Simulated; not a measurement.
# ZrCl: the cost of one run

Computed with an electronic-structure code (DFT PBE, scalar-relativistic, plane waves, PAW, unless a step's input says otherwise).

## 1. The system as given

The structure is monoclinic, space group C2/m (No. 12). The conventional cell has a = 6.213 Å, b = 4.239 Å, c = 4.650 Å, α = 90.00°, β = 119.62°, γ = 90.00°. Zr (site symmetry 2/m) is surrounded by 2 Cl at 2.32 Å. Cl (site symmetry 2/m) has 2 Zr at 2.32 Å in its first shell of neighbours.

Structure file:

```
CELL_PARAMETERS angstrom
3.10637 -2.11943 0.00000
3.10637 2.11943 0.00000
-2.29816 0.00000 4.04211
ATOMIC_POSITIONS crystal
Zr 0.00000 0.00000 0.50000
Cl 0.00000 0.00000 0.00000
```

The cell is invented: random cell by space group and Wyckoff sites (C2/m, No. 12). The dimensions are guesses.

## 2. A first look at the guess

Input file input.yaml:

```yaml
crystal:
  lattice:
    - [3.10636599, -2.11942957, 0.0]
    - [3.10636599, 2.11942957, 0.0]
    - [-2.2981564, 0.0, 4.04211025]
  atoms:
    - { symbol: Zr, position: [0.0, 0.0, 0.5] }
    - { symbol: Cl, position: [0.0, 0.0, 0.0] }
basis:
  ecutwfc: 420
kpoints:
  mp_grid: { grid: [6, 6, 4] }
hamiltonian:
  xc: pbe
scf:
  occupations: { method: gaussian, width: 0.1 }
  lower_state_search: "off"
output:
  forces: true
  stress: true
  eigenvalues: true
```

Command:

```sh
> dft run input.yaml --threads 1 --pin off --max-ram 2560MiB --backend cpu --events-out ev --progress --plain --runs-dir out
```

**Question.** How long does this run take on 1 thread of Intel Xeon at 2.50GHz (Skylake/Cascade Lake), shared host, and how much memory does it need?

About 4.1 s, with a peak of 0.36 GiB.
